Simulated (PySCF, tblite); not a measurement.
# C₄H₈GeO₂Si: geometry, infrared bands and NMR shifts

Aim: predict the infrared bands and NMR shifts of C₄H₈GeO₂Si (`C#C[CH2][Ge@H]([CH]=O)[O][SiH3]`).

Programs: tblite 0.8.0 and PySCF 2.14.0, with density-fitted response routines of our own. Each step states its level of theory. These are calculated values for one molecule in the gas phase, unless marked as measured. Atoms are numbered from 0 throughout.

### Step 1. The starting structure

16 atoms, charge 0, multiplicity 1; geometry from: force field or distance geometry start.

Bonds of the start (Å): C0–C1 1.22, C1–C2 1.44, C2–Ge3 1.95, Ge3–C4 1.92, C4–O5 1.21, Ge3–O6 1.80, O6–Si7 1.71, C0–H8 1.06, C2–H9 1.12, C2–H10 1.11, Ge3–H11 1.54, C4–H12 1.08, Si7–H13 1.47, Si7–H14 1.47, Si7–H15 1.47.

### Step 2. Relaxing the molecule with GFN2-xTB

What the job is given:

```
{"job": {"kind": "relax", "xc": "GFN2-xTB", "basis": "xTB"}, "charge": 0, "multiplicity": 1}
C      2.419400    -1.863600    -0.232200
C      1.694100    -1.001700    -0.706200
C      0.843400     0.027300    -1.257200
Ge    -0.176100     0.895800     0.158600
C      1.041500     1.839900     1.311400
O      0.615400     2.462000     2.262000
O     -1.031900    -0.344400     1.140700
Si    -2.426800    -0.769900     0.246600
H      3.040400    -2.614000     0.178700
H      0.129400    -0.428900    -1.983300
H      1.452600     0.788100    -1.780200
H     -1.172700     1.909300    -0.440600
H      2.100900     1.828600     1.102000
H     -3.204000    -1.767100     0.999100
H     -2.051700    -1.362700    -1.044000
H     -3.281300     0.410400     0.033300
```

Run with:

```console
$ OMP_NUM_THREADS=1 python probes_run.py task.json out
```

One launch serves the whole session: the jobs run in the order shown.

The log of the run:

```text
step      E/eV     max force
  0    -662.86797    2.522
  1    -662.85219    6.675
  2    -663.06199    1.852
  3    -663.09132    2.127
  4    -663.14199    0.868
  5    -663.20000    0.847
  6    -663.23419    0.774
  7    -663.26733    0.523
  8    -663.28441    0.434
  9    -663.29901    0.339
 10    -663.31123    0.339
 11    -663.32585    0.394
 12    -663.34286    0.425
 13    -663.36149    0.362
 14    -663.37761    0.363
 15    -663.38821    0.322
 16    -663.39784    0.268
 17    -663.40917    0.238
 18    -663.41793    0.242
 19    -663.42495    0.267
 20    -663.43212    0.225
 21    -663.43890    0.247
 22    -663.44571    0.250
 23    -663.45255    0.229
 24    -663.45922    0.288
 25    -663.46580    0.261
 26    -663.47185    0.227
 27    -663.47746    0.204
 28    -663.48325    0.264
 29    -663.48911    0.320
 30    -663.49449    0.304
 31    -663.49923    0.222
 32    -663.50315    0.148
 33    -663.50632    0.141
 34    -663.50923    0.159
 35    -663.51197    0.188
 36    -663.51491    0.205
 37    -663.51817    0.173
 38    -663.52319    0.161
 39    -663.52593    0.160
 40    -663.52917    0.131
 41    -663.53182    0.144
 42    -663.53351    0.148
 43    -663.53651    0.186
 44    -663.53848    0.130
 45    -663.54114    0.095
 46    -663.54177    0.080
 47    -663.54272    0.086
 48    -663.54335    0.091
 49    -663.54482    0.115
 50    -663.54627    0.136
 51    -663.54763    0.090
 52    -663.54843    0.067
 53    -663.54916    0.070
 54    -663.55024    0.120
 55    -663.55186    0.152
 56    -663.55396    0.129
 57    -663.55605    0.140
 58    -663.55490    0.266
 59    -663.55992    0.190
 60    -663.56221    0.108
 61    -663.56594    0.087
 62    -663.57073    0.466
 63    -663.57518    0.125
 64    -663.57744    0.140
 65    -663.57964    0.444
 66    -663.58348    0.154
 67    -663.58580    0.115
 68    -663.59137    0.315
 69    -663.59397    0.232
 70    -663.59842    0.155
 71    -663.60193    0.337
 72    -663.60014    0.748
 73    -663.60684    0.194
 74    -663.60843    0.139
 75    -663.61095    0.128
 76    -663.61512    0.150
 77    -663.61625    0.151
 78    -663.61785    0.112
 79    -663.61945    0.081
 80    -663.62058    0.067
 81    -663.62156    0.058
 82    -663.62218    0.060
 83    -663.62257    0.052
 84    -663.62293    0.048
 85    -663.62344    0.072
 86    -663.62420    0.054
 87    -663.62529    0.089
 88    -663.62669    0.084
 89    -663.62815    0.144
 90    -663.62970    0.105
 91    -663.63013    0.343
 92    -663.63195    0.065
 93    -663.63264    0.055
 94    -663.63320    0.050
 95    -663.63341    0.037
 96    -663.63385    0.046
 97    -663.63435    0.055
 98    -663.63476    0.047
 99    -663.63517    0.046
100    -663.63550    0.052
101    -663.63585    0.050
102    -663.63624    0.058
103    -663.63670    0.070
104    -663.63713    0.141
105    -663.63758    0.157
106    -663.63807    0.115
107    -663.63852    0.163
108    -663.63916    0.073
109    -663.63957    0.096
110    -663.64004    0.091
111    -663.64029    0.064
112    -663.64056    0.055
113    -663.64100    0.063
114    -663.64173    0.064
115    -663.64265    0.083
116    -663.64335    0.103
117    -663.64344    0.283
118    -663.64451    0.052
119    -663.64494    0.051
120    -663.64558    0.053
121    -663.64581    0.044
122    -663.64604    0.044
123    -663.64624    0.051
124    -663.64651    0.045
125    -663.64677    0.063
126    -663.64696    0.055
127    -663.64708    0.058
128    -663.64719    0.050
129    -663.64737    0.040
130    -663.64759    0.038
131    -663.64780    0.034
132    -663.64781    0.130
133    -663.64807    0.035
134    -663.64817    0.038
135    -663.64845    0.031
136    -663.64855    0.025
137    -663.64865    0.029
138    -663.64872    0.029
139    -663.64878    0.027
140    -663.64884    0.031
141    -663.64893    0.036
142    -663.64905    0.035
143    -663.64921    0.033
144    -663.64939    0.033
145    -663.64958    0.023
146    -663.64974    0.033
147    -663.64987    0.025
148    -663.65000    0.063
149    -663.65016    0.042
150    -663.65035    0.034
151    -663.65066    0.029
152    -663.65101    0.040
153    -663.65169    0.074
154    -663.65238    0.084
155    -663.65298    0.057
156    -663.65339    0.031
157    -663.65351    0.036
158    -663.65355    0.034
159    -663.65363    0.040
160    -663.65369    0.040
161    -663.65374    0.022
162    -663.65377    0.018
163    -663.65380    0.013
164    -663.65382    0.021
165    -663.65385    0.027
166    -663.65388    0.027
167    -663.65390    0.026
168    -663.65392    0.012
169    -663.65394    0.009
```

The steps of the relaxation: (not every step is listed) (the energy doesn't fall at every step)

| step | energy from step 0 (eV) | largest force (eV/Å) |
| --- | --- | --- |
| 0 | 0.0000 | 2.5216 |
| 1 | 0.0158 | 6.6752 |
| 2 | -0.1940 | 1.8518 |
| 3 | -0.2233 | 2.1266 |
| 4 | -0.2740 | 0.8684 |
| 5 | -0.3320 | 0.8469 |
| 6 | -0.3662 | 0.7737 |
| 7 | -0.3994 | 0.5235 |
| 8 | -0.4164 | 0.4336 |
| 23 | -0.5846 | 0.2291 |
| 38 | -0.6552 | 0.1612 |
| 53 | -0.6812 | 0.0699 |
| 68 | -0.7234 | 0.3147 |
| 83 | -0.7546 | 0.0523 |
| 98 | -0.7668 | 0.0472 |
| 113 | -0.7730 | 0.0632 |
| 128 | -0.7792 | 0.0503 |
| 143 | -0.7812 | 0.0329 |
| 158 | -0.7856 | 0.0337 |
| 164 | -0.7858 | 0.0210 |
| 165 | -0.7859 | 0.0266 |
| 166 | -0.7859 | 0.0269 |
| 167 | -0.7859 | 0.0256 |
| 168 | -0.7859 | 0.0123 |
| 169 | -0.7860 | 0.0090 |

Close pairs (by a distance rule), those that changed most:

| bond | before (Å) | after (Å) | change (Å) |
| --- | --- | --- | --- |
| Ge3–Si7 | 2.801 | 3.228 | +0.426 |
| Ge3–C4 | 1.924 | 2.025 | +0.101 |
| O6–Si7 | 1.711 | 1.626 | -0.085 |
| C2–Ge3 | 1.949 | 2.019 | +0.070 |
| Ge3–O6 | 1.799 | 1.751 | -0.047 |
| C4–H12 | 1.080 | 1.111 | +0.031 |
| C0–C1 | 1.222 | 1.198 | -0.024 |
| C2–H9 | 1.116 | 1.092 | -0.024 |

The next job starts from the end point, and lists it.

### Step 3. Harmonic vibrations with GFN2-xTB

What the job is given:

```
{"job": {"kind": "ir", "xc": "GFN2-xTB", "basis": "xTB"}, "charge": 0, "multiplicity": 1}
C      1.986079    -1.848833    -0.285048
C      1.554403    -0.894125    -0.866104
C      1.017293     0.270652    -1.520520
Ge    -0.095177     1.361169    -0.235714
C      0.713268     1.597825     1.606205
O      1.409234     2.510999     1.935517
O     -1.571787     0.466293     0.057548
Si    -2.218060    -0.982386     0.412800
H      2.381826    -2.699461     0.184360
H      0.370911    -0.027773    -2.348988
H      1.828188     0.889025    -1.909388
H     -0.629324     2.639224    -0.876234
H      0.455577     0.788184     2.321272
H     -1.868826    -1.332845     1.791807
H     -1.696233    -1.991392    -0.511190
H     -3.644970    -0.737612     0.232266
```

The log of the run:

```text
mode    cm-1     km/mol
  1     -25.6      0.55
  2      23.5      6.75
  3      39.9      1.68
  4      44.8      0.59
  5      56.5      1.37
  6      88.5      0.06
  7     117.2      6.78
  8     152.8     11.39
  9     185.5     11.34
 10     286.7      0.64
 11     292.0      1.00
 12     351.4     14.04
 13     396.9     38.68
 14     485.2      4.57
 15     547.2     16.66
 16     584.1    153.73
 17     611.6      6.00
 18     618.9     76.32
 19     632.7     60.73
 20     637.2    199.73
 21     665.9     21.30
 22     718.5     70.33
 23     752.2     55.01
 24     757.3    269.95
 25     784.5    225.99
 26     824.3    369.71
 27     931.3    361.40
 28     997.9     17.67
 29    1081.2      3.55
 30    1133.8     15.99
 31    1306.8     67.29
 32    1390.9      3.18
 33    1749.2    328.14
 34    1814.0    417.51
 35    2216.1    365.44
 36    2236.7    201.81
 37    2278.0     23.78
 38    2284.3    245.17
 39    2684.6    108.25
 40    2940.9     15.67
 41    2953.4     12.49
 42    3395.5     10.13
```

The strongest bands and the atoms that carry them (share of the mass-weighted mode):

| cm⁻¹ | km/mol | atoms |
| --- | --- | --- |
| 757 | 269.9 | H15 52 %, H13 18 %, H14 13 % |
| 784 | 226.0 | H14 47 %, H13 40 % |
| 824 | 369.7 | H13 31 %, H14 30 %, H15 26 %, Si7 11 % |
| 931 | 361.4 | O6 73 %, Si7 19 % |
| 1749 | 328.1 | C4 43 %, O5 34 %, H11 22 % |
| 1814 | 417.5 | H11 76 %, C4 13 % |
| 2216 | 365.4 | H13 68 %, H14 28 % |
| 2284 | 245.2 | H15 95 % |

### Step 4. Nuclear shieldings: PBE0/pcSseg-1

The job, as its differences from that of step 3:

```diff
@@ -1,2 +1,2 @@
-{"job": {"kind": "ir", "xc": "GFN2-xTB", "basis": "xTB"}, "charge": 0, "multiplicity": 1}
+{"job": {"kind": "nmr", "xc": "PBE0", "basis": "pcSseg-1"}, "charge": 0, "multiplicity": 1}
 C      1.986079    -1.848833    -0.285048
```

With the program's defaults for keys left out, this is: GIAO PBE0/pcSseg-1 NMR shielding, non-relativistic, gas phase.

The log of the run:

```text
coarse grid: 64688 points
cycle   1  E = -2672.8577165101  dE =  3.401e-01  |g| = 1.396e+00  |ddm| = 3.988e+00
cycle   2  E = -2672.1079494388  dE =  7.498e-01  |g| = 2.399e+00  |ddm| = 2.580e+00
cycle   3  E = -2673.1084165746  dE = -1.000e+00  |g| = 3.763e-01  |ddm| = 1.958e+00
cycle   4  E = -2673.1316830249  dE = -2.327e-02  |g| = 1.410e-01  |ddm| = 2.898e-01
cycle   5  E = -2673.1341847807  dE = -2.502e-03  |g| = 6.113e-02  |ddm| = 1.164e-01
cycle   6  E = -2673.1348992256  dE = -7.144e-04  |g| = 1.228e-02  |ddm| = 4.991e-02
cycle   7  E = -2673.1349251322  dE = -2.591e-05  |g| = 5.195e-03  |ddm| = 1.301e-02
cycle   8  E = -2673.1349306511  dE = -5.519e-06  |g| = 1.815e-03  |ddm| = 4.444e-03
final grid: 135192 points
cycle   9  E = -2673.1349354072  dE =  1.974e-06  |g| = 3.485e-03  |ddm| = 4.724e-03
cycle  10  E = -2673.1349255569  dE =  9.850e-06  |g| = 7.298e-03  |ddm| = 7.227e-03
cycle  11  E = -2673.1349381248  dE = -1.257e-05  |g| = 5.158e-04  |ddm| = 4.961e-03
cycle  12  E = -2673.1349381743  dE = -4.950e-08  |g| = 7.056e-05  |ddm| = 4.148e-04
cycle  13  E = -2673.1349381753  dE = -9.372e-10  |g| = 1.769e-05  |ddm| = 6.560e-05
converged SCF energy = -2673.1349381753

GIAO shielding tensors (ppm)
atom      isotropic    diamagn.    paramagn.     s11        s22        s33       span
  0 C      110.247     258.297    -148.050     35.579     44.377    250.785    215.206
  1 C      102.567     263.100    -160.534      2.656     10.709    294.335    291.679
  2 C      176.293     254.617     -78.324    169.250    172.201    187.428     18.178
  3 Ge    1408.641    2755.435   -1346.794   1241.691   1387.917   1596.313    354.622
  4 C      -49.076     253.199    -302.275   -143.507    -84.228     80.507    224.014
  5 O     -573.977     396.492    -970.469  -1578.062   -530.744    386.875   1964.937
  6 O      333.662     403.962     -70.301    260.294    354.431    386.260    125.967
  7 Si     385.115     880.593    -495.478    342.020    349.951    463.375    121.356
  8 H       30.136      34.578      -4.443     24.827     25.220     40.359     15.532
  9 H       29.403      29.730      -0.327     25.469     27.501     35.239      9.769
 10 H       29.649      27.849       1.800     24.393     27.875     36.678     12.285
 11 H       26.413      27.880      -1.467     19.430     22.095     37.713     18.282
 12 H       19.302      30.175     -10.873     13.191     19.358     25.357     12.166
 13 H       26.064      30.670      -4.606     22.808     24.088     31.295      8.487
 14 H       26.101      30.989      -4.888     22.273     25.738     30.291      8.018
 15 H       26.313      29.063      -2.749     22.542     24.391     32.007      9.465
```

Wall time 45 s (1 thread of Arm Neoverse V1, shared host); peak memory 0.88 GiB.

Shifts follow as δ = σ(reference) − σ, with reference shieldings (ppm) from runs at the same level and on the same kind of geometry: 1H TMS 31.72, 13C TMS 186.9, 29Si TMS 349.2, 17O H2O 336.1, 73Ge GeMe4 1331. The references are single molecules in the gas phase, so shifts against H2O, NH3, PH3, H3PO4 or CFCl3 are not on the usual liquid scales and can be off by tens of ppm. Atoms listed in one row are averaged.

| atoms | environment | σ (ppm) | δ (ppm) |
| --- | --- | --- | --- |
| C4 | carbonyl carbon | -49.1 | 236.0 |
| C1 | alkyne carbon | 102.6 | 84.4 |
| C0 | terminal alkyne carbon | 110.2 | 76.7 |
| C2 | propargylic sp3 CH2 bonded to Ge | 176.3 | 10.6 |
| H12 | hydrogen on a carbonyl carbon | 19.30 | 12.41 |
| H13, H14, H15 | hydrogen on a silicon bonded to O | 26.16 | 5.56 |
| H11 | hydrogen on a germanium bonded to 2 C, O | 26.41 | 5.30 |
| H9 | hydrogen on a propargylic sp3 CH2 bonded to Ge | 29.40 | 2.31 |
| H10 | hydrogen on a propargylic sp3 CH2 bonded to Ge | 29.65 | 2.07 |
| H8 | hydrogen on a terminal alkyne carbon | 30.14 | 1.58 |
| Ge3 | germanium bonded to 2 C, O, H | 1409 | -78 |
| O5 | carbonyl oxygen | -574.0 | 910.1 |
| O6 | oxygen bonded to Ge, Si | 333.7 | 2.4 |
| Si7 | silicon bonded to O, 3 H | 385.1 | -36.0 |

The run also stored atomic charges by several schemes (e):

| atoms | Mulliken | IAO | Hirshfeld | ESP fit |
| --- | --- | --- | --- | --- |
| C0 | -0.35 | -0.26 | -0.12 | -0.55 |
| C1 | 0.16 | -0.03 | -0.05 | 0.16 |
| C2 | -0.44 | -0.52 | -0.13 | -0.44 |
| Ge3 | 0.92 | 0.95 | 0.46 | 0.58 |
| C4 | -0.01 | 0.04 | 0.06 | 0.33 |
| O5 | -0.31 | -0.34 | -0.20 | -0.41 |
| O6 | -0.85 | -0.86 | -0.33 | -0.52 |
| Si7 | 0.72 | 0.88 | 0.37 | 0.59 |

Mayer bond orders: C0–C1 2.53, C1–C2 1.07, C2–Ge3 0.89, Ge3–C4 0.82, C4–O5 1.98, Ge3–O6 0.75, O6–Si7 0.96.

### Step 5. Summary of results

```
                                                              quantity                                    value
                             strongest single infrared mode (GFN2-xTB)                    1814 cm⁻¹, 418 km/mol
                                          zero-point energy (GFN2-xTB)                            60.1 kcal/mol
                                13C shifts against TMS (PBE0/pcSseg-1)              236.0, 84.4, 76.7, 10.6 ppm
1H shifts against TMS (PBE0/pcSseg-1, means over atoms taken as alike)  12.41, 5.56, 5.30, 2.31, 2.07, 1.58 ppm
                             73Ge shifts against GeMe4 (PBE0/pcSseg-1)                                  -78 ppm
                                17O shifts against H2O (PBE0/pcSseg-1)                           910.1, 2.4 ppm
                               29Si shifts against TMS (PBE0/pcSseg-1)                                -36.0 ppm
```

**Reading.** Relaxing lowered the energy by 0.786 eV in 169 steps; the close pair that moved most is Ge3–Si7, from 2.801 to 3.228 Å. The lowest mode is imaginary (26i cm⁻¹), so the xTB geometry is not a minimum. The strongest single mode, at 1814 cm⁻¹, moves mainly H11. Unscaled tight-binding wavenumbers are off by several per cent, some by more. Its intensities can rank the bands wrongly. At PBE0/pcSseg-1: Shielding is most anisotropic at O5 (span 1965 ppm, paramagnetic term -970 ppm). Spin-orbit coupling is left out, which matters for shieldings and couplings at and beside the heavy atoms.
